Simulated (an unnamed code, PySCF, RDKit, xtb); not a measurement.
**Isomers of C5H5FS, a sample narrowed down**

Which of a sample of isomers of C5H5FS is the most stable in the gas at 298.15 K, and what are its properties? The sample is small against all isomers, and the most stable one of this formula need not be in it.

The funnel: GFN2-xTB relaxations, single points with a density functional, relaxations at PBE-D3(BJ)/def2-SVP, harmonic vibrations (at GFN2-xTB), and a last energy at a higher level. All values are calculated.

## Step 1: Drawing up candidates

Isomers were taken from a list of plausible structures; this is a sample, not all of them. That gives 14 candidates.

| label | SMILES | spin |
| --- | --- | --- |
| c035 | Cc1csc(F)c1 | singlet |
| c105 | C#CC(=C)SCF | singlet |
| c129 | F[C@@]12C[C@@H]1CC2=S | singlet |
| c297 | CC#C[C@]1(F)CS1 | singlet |
| c332 | F[C@@H]1C=CC(=S)C1 | singlet |
| c338 | FCc1ccsc1 | singlet |
| c352 | Cc1ccsc1F | singlet |
| c372 | C#C[C@@H]1CS[C@H]1F | singlet |
| c407 | C#C[C@@H]1S[C@@]1(C)F | singlet |
| c507 | C=C[C@H](F)C=C=S | singlet |
| c706 | FCSC=C1C=C1 | singlet |
| c835 | C=CCC(F)=C=S | singlet |
| c840 | C#C[C@@H]1S[C@]1(C)F | singlet |
| c965 | Cc1sccc1F | singlet |

Candidates are built by distance geometry, with a force field where one applies, in up to four conformers (letters a to d).

## Step 2: Cheap relaxation of all starts

All 25 starts are relaxed the same way. One of them, c035a (taken from a list of plausible isomers, embedded by distance geometry and MMFF94), in full:

Contents of start.xyz:

```xyz
12
c035a
C     -0.996337    -0.570273    -0.650304
C      0.146914    -0.748147     0.245626
C      0.082325    -0.414126     1.641826
C      2.304301    -1.151526     1.033634
C      1.468988    -1.150304    -0.024951
F      3.559994    -1.543742     0.992587
S      1.525876    -0.663667     2.460406
H     -0.911904    -1.347152    -1.412600
H     -1.975825    -0.750985    -0.196986
H     -0.995857     0.424872    -1.119168
H     -0.802083    -0.055227     2.183624
H      1.777134    -1.455265    -1.069651
```

The run is started by

```console
$ xtb start.xyz --gfn 2 --opt
```

The log of the run, cut to the lines that bear on the results:

```text
* xtb version 6.7.1
[...]
          :  # basis functions                  39          :
[...]
          :  # electrons                        38          :
[...]
          :  Hamiltonian                  GFN2-xTB          :
[...]
          :  net charge                          0          :
          :  unpaired electrons                  0          :
[...]
   *** convergence criteria satisfied after 12 iterations ***
[...]
   *** GEOMETRY OPTIMIZATION CONVERGED AFTER 18 ITERATIONS ***
[...]
   *** convergence criteria satisfied after 3 iterations ***
[...]
         ::                     SUMMARY                     ::
         :::::::::::::::::::::::::::::::::::::::::::::::::::::
         :: total energy             -21.211712107347 Eh    ::
         :: gradient norm              0.000749554920 Eh/a0 ::
         :: HOMO-LUMO gap              3.891309214395 eV    ::
         ::.................................................::
         :: SCC energy               -21.468645181074 Eh    ::
         :: -> isotropic ES            0.011941685870 Eh    ::
         :: -> anisotropic ES          0.000965038209 Eh    ::
         :: -> anisotropic XC          0.004104439390 Eh    ::
         :: -> dispersion             -0.009042527784 Eh    ::
         :: repulsion energy           0.256933073727 Eh    ::
         :: add. restraining           0.000000000000 Eh    ::
         :: total charge               0.000000000000 e     ::
         :::::::::::::::::::::::::::::::::::::::::::::::::::::
[...]
        19        2.0000           -0.3942451             -10.7280 (HOMO)
        20                         -0.2512421              -6.8366 (LUMO)
[...]
          | TOTAL ENERGY              -21.211712107347 Eh   |
          | GRADIENT NORM               0.000749554920 Eh/α |
          | HOMO-LUMO GAP               3.891309214395 eV   |
           -------------------------------------------------
[...]
```

## Step 3: What the search left

25 of the 25 relaxations converged; 2 ended on a minimum already found. 23 distinct structures remain, the lowest 22 here:

```
label  start           SMILES after     spin  energy (kcal/mol)
c965a  drawn              Cc1sccc1F  singlet                0.0
c035a  drawn            Cc1csc(F)c1  singlet                1.5
c352a  drawn              Cc1ccsc1F  singlet                2.4
c338b  drawn              FCc1ccsc1  singlet                2.8
c338a  drawn              FCc1ccsc1  singlet                3.8
c332a  drawn     F[C@@H]1C=CC(=S)C1  singlet               11.8
c129a  drawn  F[C@@]12C[C@@H]1CC2=S  singlet               35.2
c297a  drawn        CC#C[C@]1(F)CS1  singlet               42.5
c407a  drawn  C#C[C@@H]1S[C@@]1(C)F  singlet               44.4
c372a  drawn    C#C[C@@H]1CS[C@H]1F  singlet               45.6
c840a  drawn   C#C[C@@H]1S[C@]1(C)F  singlet               45.8
c507b  drawn       C=C[C@H](F)C=C=S  singlet               47.8
c507a  drawn       C=C[C@H](F)C=C=S  singlet               48.1
c507c  drawn       C=C[C@H](F)C=C=S  singlet               48.3
c507d  drawn       C=C[C@H](F)C=C=S  singlet               48.6
c835a  drawn           C=CCC(F)=C=S  singlet               51.9
c835b  drawn           C=CCC(F)=C=S  singlet               52.0
c835c  drawn           C=CCC(F)=C=S  singlet               52.5
c105b  drawn            C#CC(=C)SCF  singlet               60.8
c105a  drawn            C#CC(=C)SCF  singlet               63.1
c706d  drawn            FCSC=C1C=C1  singlet               78.4
c706c  drawn            FCSC=C1C=C1  singlet               79.3
```

## Step 4: Second filter: single points

A choice of the minima (the low ones first, few conformers of a pattern, up to a cap) and the lowest that fell apart get a single point at r2SCAN-D4/def2-SVP on the tight-binding geometry, and one at HF/STO-3G for comparison. The lowest singlets are also tried as triplets at the same geometry (label ending in t). The first, c965a:

Contents of input.yaml:

```yaml
crystal:
  periodic: [false, false, false]
  atoms:
    - symbol: C
      position_ang: [-0.831673, -0.713517, -1.205781]
    - symbol: C
      position_ang: [0.176100, -0.639336, -0.115958]
    - symbol: C
      position_ang: [2.025230, -0.012771, 1.421333]
    - symbol: C
      position_ang: [1.416031, -1.160209, 1.804314]
    - symbol: C
      position_ang: [0.367319, -1.502419, 0.919369]
    - symbol: F
      position_ang: [-0.386574, -2.605136, 1.092862]
    - symbol: S
      position_ang: [1.328620, 0.649978, -0.006888]
    - symbol: H
      position_ang: [-1.479017, 0.162684, -1.191740]
    - symbol: H
      position_ang: [-0.343684, -0.755903, -2.179001]
    - symbol: H
      position_ang: [-1.441049, -1.605246, -1.076401]
    - symbol: H
      position_ang: [2.846060, 0.493375, 1.887147]
    - symbol: H
      position_ang: [1.681021, -1.746965, 2.663689]
basis:
  gaussian: {orbitals: def2-SVP}
hamiltonian: {xc: {name: r2SCAN}, dispersion: d4}
scf: {lower_state_search: "off"}
```

The run is started by

```console
$ dft run input.yaml --threads 2 --pin off --max-ram 4350MiB --events-out events.jsonl --progress --plain --runs-dir runs
```

The log of the run, cut to the lines that bear on the results:

```text
Warning: RAYON_NUM_THREADS=2 ignored (pool sized by the plan → 2); use --threads N
Functional definition: r2SCAN
  name "r2SCAN"
[...]
1433 factors; their error is unknown
[...]
mean field -18803.95451689 eV, -691.0325827177 hartree, gradient 8.5e-6 eV, S^2 0.000000; 0 other end points of the search recorded, 0 dependent functions left out
reference -18803.95452572 eV, -691.0325830420 hartree; 30, 30 occupied and 97, 97 virtual orbitals, 1433 factors
Total energy: -18804.03740779 eV, -691.0356289020 hartree
Checks for a lower state left out: stability, starts, cluster_reference, orbital_swaps, neighbouring_geometries, increment
```

It took 2.5 s on 2 threads of Arm Neoverse V2, shared host; peak memory 0.16 GiB.

Relative energies in kcal/mol, each column from its lowest structure that stays in one piece:

| label | SMILES | spin | GFN2-xTB | HF/STO-3G | r2SCAN-D4/def2-SVP |
| --- | --- | --- | --- | --- | --- |
| c965a | Cc1sccc1F | singlet | 0.0 | 0.5 | 0.0 |
| c338b | FCc1ccsc1 | singlet | 2.8 | 8.3 | 3.9 |
| c035a | Cc1csc(F)c1 | singlet | 1.5 | 0.0 | 4.4 |
| c338a | FCc1ccsc1 | singlet | 3.8 | 9.3 | 4.7 |
| c352a | Cc1ccsc1F | singlet | 2.4 | 1.0 | 4.8 |
| c332a | F[C@@H]1C=CC(=S)C1 | singlet | 11.8 | 26.8 | 13.3 |
| c965at | Cc1sccc1F | triplet | – | – | 83.3 |
| c035at | Cc1csc(F)c1 | triplet | – | – | 90.6 |
| c338bt | FCc1ccsc1 | triplet | – | – | 92.8 |

## Step 5: Refinement at PBE-D3(BJ)/def2-SVP

5 candidates are relaxed at PBE-D3(BJ)/def2-SVP (chosen among the lowest in one piece, one conformer a pattern). The first, c965a:

Contents of input.yaml:

```yaml
crystal:
  periodic: [false, false, false]
  atoms:
    - {symbol: C, position_ang: [-0.831673, -0.713517, -1.205781]}
    - {symbol: C, position_ang: [0.176100, -0.639336, -0.115958]}
    - {symbol: C, position_ang: [2.025230, -0.012771, 1.421333]}
    - {symbol: C, position_ang: [1.416031, -1.160209, 1.804314]}
    - {symbol: C, position_ang: [0.367319, -1.502419, 0.919369]}
    - {symbol: F, position_ang: [-0.386574, -2.605136, 1.092862]}
    - {symbol: S, position_ang: [1.328620, 0.649978, -0.006888]}
    - {symbol: H, position_ang: [-1.479017, 0.162684, -1.191740]}
    - {symbol: H, position_ang: [-0.343684, -0.755903, -2.179001]}
    - {symbol: H, position_ang: [-1.441049, -1.605246, -1.076401]}
    - {symbol: H, position_ang: [2.846060, 0.493375, 1.887147]}
    - {symbol: H, position_ang: [1.681021, -1.746965, 2.663689]}
basis:
  gaussian:
    orbitals: def2-SVP
hamiltonian:
  xc: {name: PBE}
  dispersion: d3bj
scf:
  lower_state_search: "off"
relax:
  f_tol: 0.006
```

The run is started by

```console
$ dft run input.yaml --threads 2 --pin off --max-ram 4350MiB --events-out events.jsonl --progress --plain --runs-dir runs
```

The log of the run, cut to the lines that bear on the results:

```text
Warning: RAYON_NUM_THREADS=2 ignored (pool sized by the plan → 2); use --threads N
[...]
Functional definition: PBE
  name "PBE"
[...]
1433 factors; their error is unknown
[...]
mean field -18794.98231473 eV, -690.7028603697 hartree, gradient 1.4e-6 eV, S^2 0.000000; 0 other end points of the search recorded, 0 dependent functions left out
[...]
reference -18794.98234607 eV, -690.7028615213 hartree; 30, 30 occupied and 97, 97 virtual orbitals, 1433 factors
[...]
Atom 8 at    -0.373949    -0.771149    -2.225312 Å, force     0.000640    -0.001009    -0.000365 eV/Å
Atom 9 at    -1.451288    -1.619637    -1.071024 Å, force    -0.001081    -0.000259    -0.001115 eV/Å
Atom 10 at     2.888581     0.510178     1.922087 Å, force    -0.000534    -0.000090    -0.000446 eV/Å
Atom 11 at     1.692054    -1.771548     2.697913 Å, force     0.000237     0.000767    -0.000260 eV/Å
Dipole moment:     0.061247     0.128315    -0.050448 e Å
Checks for a lower state left out: stability, starts, cluster_reference, orbital_swaps, neighbouring_geometries, increment
```

It took 9.9 s on 2 threads of Arm Neoverse V2, shared host; peak memory 0.16 GiB.

Energy change by step (eV): 0.0000, -0.0804, -0.0881, -0.0882, -0.0882, -0.0883.

After the run. Bond lengths: C1–C2 1.494 Å, C3–C4 1.379 Å, C2–C5 1.384 Å, C4–C5 1.428 Å, C5–F6 1.346 Å, C2–S7 1.745 Å, C3–S7 1.735 Å, C1–H8 1.110 Å, C1–H9 1.110 Å, C1–H10 1.107 Å, C3–H11 1.096 Å, C4–H12 1.098 Å. Some angles: C1–C2–C5 127.7°, C1–C2–S7 123.5°, C5–C2–S7 108.9°, C3–C4–C5 111.1°, C4–C3–S7 111.9°, C2–C5–C4 115.4°, C2–C5–F6 122.3°, C4–C5–F6 122.3°, C2–S7–C3 92.7°, C2–C1–H8 112.2°.

## Step 6: The relaxed candidates

```
label     spin  r2SCAN-D4/def2-SVP (kcal/mol)  PBE-D3(BJ)/def2-SVP, relaxed (kcal/mol)   time
c965a  singlet                            0.0                                      0.0  9.9 s
c035a  singlet                            4.4                                      4.0  8.1 s
c338b  singlet                            3.9                                      4.3  9.9 s
c352a  singlet                            4.8                                      4.3  8.4 s
c332a  singlet                           13.3                                     13.9   22 s
```

c965a: Bond lengths: C1–C2 1.494 Å, C3–C4 1.379 Å, C2–C5 1.384 Å, C4–C5 1.428 Å, C5–F6 1.346 Å, C2–S7 1.745 Å, C3–S7 1.735 Å, C1–H8 1.110 Å, C1–H9 1.110 Å, C1–H10 1.107 Å, C3–H11 1.096 Å, C4–H12 1.098 Å. Some angles: C1–C2–C5 127.7°, C1–C2–S7 123.5°, C5–C2–S7 108.9°, C3–C4–C5 111.1°, C4–C3–S7 111.9°, C2–C5–C4 115.4°, C2–C5–F6 122.3°, C4–C5–F6 122.3°, C2–S7–C3 92.7°, C2–C1–H8 112.2°.

c035a: Bond lengths: C1–C2 1.502 Å, C2–C3 1.383 Å, C2–C5 1.440 Å, C4–C5 1.374 Å, C4–F6 1.332 Å, C3–S7 1.741 Å, C4–S7 1.747 Å, C1–H8 1.110 Å, C1–H9 1.107 Å, C1–H10 1.110 Å, C3–H11 1.097 Å, C5–H12 1.098 Å. Some angles: C1–C2–C3 124.3°, C1–C2–C5 123.6°, C3–C2–C5 112.1°, C2–C3–S7 112.9°, C2–C5–C4 111.7°, C5–C4–F6 127.3°, C5–C4–S7 113.3°, F6–C4–S7 119.4°, C3–S7–C4 90.1°, C2–C1–H8 111.3°.

c338b: Bond lengths: C1–C2 1.503 Å, C2–C3 1.435 Å, C3–C4 1.381 Å, C2–C5 1.383 Å, C1–F6 1.384 Å, C4–S7 1.731 Å, C5–S7 1.731 Å, C1–H8 1.115 Å, C1–H9 1.115 Å, C3–H10 1.100 Å, C4–H11 1.097 Å, C5–H12 1.096 Å. Some angles: C1–C2–C3 124.4°, C1–C2–C5 123.3°, C3–C2–C5 112.2°, C2–C1–F6 111.3°, C2–C3–C4 112.6°, C3–C4–S7 111.6°, C2–C5–S7 111.7°, C4–S7–C5 91.9°, C2–C1–H8 110.5°, C2–C1–H9 110.5°.

c352a: Bond lengths: C1–C2 1.503 Å, C2–C3 1.437 Å, C3–C4 1.379 Å, C2–C5 1.381 Å, C5–F6 1.336 Å, C4–S7 1.738 Å, C5–S7 1.745 Å, C1–H8 1.110 Å, C1–H9 1.110 Å, C1–H10 1.106 Å, C3–H11 1.099 Å, C4–H12 1.096 Å. Some angles: C1–C2–C3 126.5°, C1–C2–C5 123.8°, C3–C2–C5 109.7°, C2–C3–C4 114.1°, C3–C4–S7 111.9°, C2–C5–F6 126.0°, C2–C5–S7 114.2°, F6–C5–S7 119.8°, C4–S7–C5 90.1°, C2–C1–H8 111.6°.

## Step 7: Vibrations and thermal terms

The lowest few in one piece go on as finalists (c332a drops out). In this search the thermal terms come from GFN2-xTB at its own nearest minimum. The first, c965a:

Contents of start.xyz:

```xyz
12
c965a
C     -0.840295    -0.708722    -1.220012
C      0.177333    -0.623929    -0.128966
C      2.048502    -0.001357     1.437832
C      1.423535    -1.169286     1.820583
C      0.366652    -1.505810     0.921373
F     -0.392826    -2.604671     1.083893
S      1.345457     0.665831    -0.001201
H     -1.525373     0.164635    -1.224221
H     -0.373949    -0.771149    -2.225312
H     -1.451288    -1.619637    -1.071024
H      2.888581     0.510178     1.922087
H      1.692054    -1.771548     2.697913
```

The run is started by

```console
$ xtb start.xyz --gfn 2 --ohess tight
```

The log of the run, cut to the lines that bear on the results:

```text
[...]
         ::                     SUMMARY                     ::
         :::::::::::::::::::::::::::::::::::::::::::::::::::::
         :: total energy             -21.214073457850 Eh    ::
         :: gradient norm              0.000063882511 Eh/a0 ::
         :: HOMO-LUMO gap              3.818786627612 eV    ::
         ::.................................................::
         :: SCC energy               -21.470416362129 Eh    ::
         :: -> isotropic ES            0.012665535128 Eh    ::
         :: -> anisotropic ES         -0.000032458826 Eh    ::
         :: -> anisotropic XC          0.004065131987 Eh    ::
         :: -> dispersion             -0.009124476228 Eh    ::
         :: repulsion energy           0.256342904279 Eh    ::
         :: add. restraining           0.000000000000 Eh    ::
         :: total charge               0.000000000000 e     ::
         :::::::::::::::::::::::::::::::::::::::::::::::::::::
[...]
          | TOTAL ENERGY              -21.214073457850 Eh   |
          | TOTAL ENTHALPY            -21.121918392516 Eh   |
          | TOTAL FREE ENERGY         -21.161042826299 Eh   |
          | GRADIENT NORM               0.000063884964 Eh/α |
[...]
```

## Step 8: Thermal terms of the finalists

As xtb prints them, at 298.15 K, with its own treatment of low modes:

```csv
label,SMILES,spin,lowest mode (cm⁻¹),zero-point (kcal/mol),G − E (kcal/mol)
c965a,Cc1sccc1F,singlet,78,52.9,33.3
c035a,Cc1csc(F)c1,singlet,93,53.0,33.4
c338b,FCc1ccsc1,singlet,41,53.1,33.4
c352a,Cc1ccsc1F,singlet,92i,52.9,33.9
```

c352a keeps an imaginary mode, so the thermal terms were not taken at a true minimum.

## Step 9: Energies at the top level

Each finalist gets a single point at CCSD(T)/def2-SVP + MP2/def2-TZVPP - MP2/def2-SVP.

c965a, CCSD(T)/def2-SVP:

Contents of input.yaml:

```yaml
crystal:
  periodic: [false, false, false]
  atoms:
    - {symbol: C, position_ang: [-0.840295, -0.708722, -1.220012]}
    - {symbol: C, position_ang: [0.177333, -0.623929, -0.128966]}
    - {symbol: C, position_ang: [2.048502, -0.001357, 1.437832]}
    - {symbol: C, position_ang: [1.423535, -1.169286, 1.820583]}
    - {symbol: C, position_ang: [0.366652, -1.505810, 0.921373]}
    - {symbol: F, position_ang: [-0.392826, -2.604671, 1.083893]}
    - {symbol: S, position_ang: [1.345457, 0.665831, -0.001201]}
    - {symbol: H, position_ang: [-1.525373, 0.164635, -1.224221]}
    - {symbol: H, position_ang: [-0.373949, -0.771149, -2.225312]}
    - {symbol: H, position_ang: [-1.451288, -1.619637, -1.071024]}
    - {symbol: H, position_ang: [2.888581, 0.510178, 1.922087]}
    - {symbol: H, position_ang: [1.692054, -1.771548, 2.697913]}
basis:
  gaussian: {orbitals: def2-SVP}
magnetization: {spin_polarized: false, initial_magnetization: 0}
correlation: {method: ccsd_t, frozen_orbitals: {H: 0, S: 5, F: 1, C: 1}}
```

The run is started by

```console
$ dft run input.yaml --threads 2 --pin off --max-ram 4350MiB --events-out events.jsonl --progress --plain --runs-dir runs
```

The log of the run, cut to the lines that bear on the results:

```text
Warning: RAYON_NUM_THREADS=2 ignored (pool sized by the plan → 2); use --threads N
Functional definition: HF
  name "HF"
[...]
1281 factors; integrals over basis functions are off by at most 1.4e-3 eV
[...]
mean field -18744.31142818 eV, -688.8407396349 hartree, gradient 4.0e-6 eV, S^2 0.000000; 0 other end points of the search recorded, 0 dependent functions left out; unrestricted orbitals would lower it
11 core orbitals not correlated: weight in the atoms' cores, before any rotation towards them, 1.000 or more for the frozen orbitals, at most 0.000 for the correlated occupied ones
reference -18744.31142818 eV, -688.8407396349 hartree; 19, 19 occupied and 97, 97 virtual orbitals, 1281 factors
second order -26.67293019 eV of doubles, -0.00000000 eV of singles
cycle   1  -26.94860578 eV  change   -2.8e-1 eV  update   1.3e-1
[...]
cycle  10  -27.84474503 eV  change    9.0e-6 eV  update   2.1e-5
perturbative correction -1.07441032 eV, -0.0394838509 hartree
Total energy: -18773.23058352 eV, -689.9034989916 hartree
```

Run time: 25 s. Hardware: 2 threads of Arm Neoverse V2, shared host; peak memory 0.84 GiB.

## Step 10: c965a at MP2/def2-TZVPP

input.yaml: that of step 9 with these lines changed.

```diff
@@ -16,4 +16,6 @@
 basis:
-  gaussian: {orbitals: def2-SVP}
-magnetization: {spin_polarized: false, initial_magnetization: 0}
-correlation: {method: ccsd_t, frozen_orbitals: {H: 0, S: 5, F: 1, C: 1}}
+  gaussian:
+    orbitals: def2-TZVPP
+correlation:
+  method: mp2
+  frozen_orbitals: {H: 0, S: 5, F: 1, C: 1}
```

The run is started by

```console
$ dft run input.yaml --threads 2 --pin off --max-ram 4350MiB --events-out events.jsonl --progress --plain --runs-dir runs
```

The log of the run, cut to the lines that bear on the results:

```text
Warning: RAYON_NUM_THREADS=2 ignored (pool sized by the plan → 2); use --threads N
[... 2 set-up lines as earlier in the session ...]
[...]
1809 factors; integrals over basis functions are off by at most 9.9e-4 eV
[...]
mean field -18757.28534288 eV, -689.3175222060 hartree, gradient 2.7e-6 eV, S^2 0.000000; 0 other end points of the search recorded, 0 dependent functions left out; unrestricted orbitals would lower it
11 core orbitals not correlated: weight in the atoms' cores, before any rotation towards them, 1.000 or more for the frozen orbitals, at most 0.000 for the correlated occupied ones
reference -18757.28534288 eV, -689.3175222060 hartree; 19, 19 occupied and 268, 268 virtual orbitals, 1809 factors
second order -33.40270197 eV of doubles, -0.00000000 eV of singles
Total energy: -18790.68804484 eV, -690.5450488622 hartree
```

Wall time 10 s (2 threads of Arm Neoverse V2, shared host); peak memory 0.91 GiB.

(Part 1 of 2 ends here.)
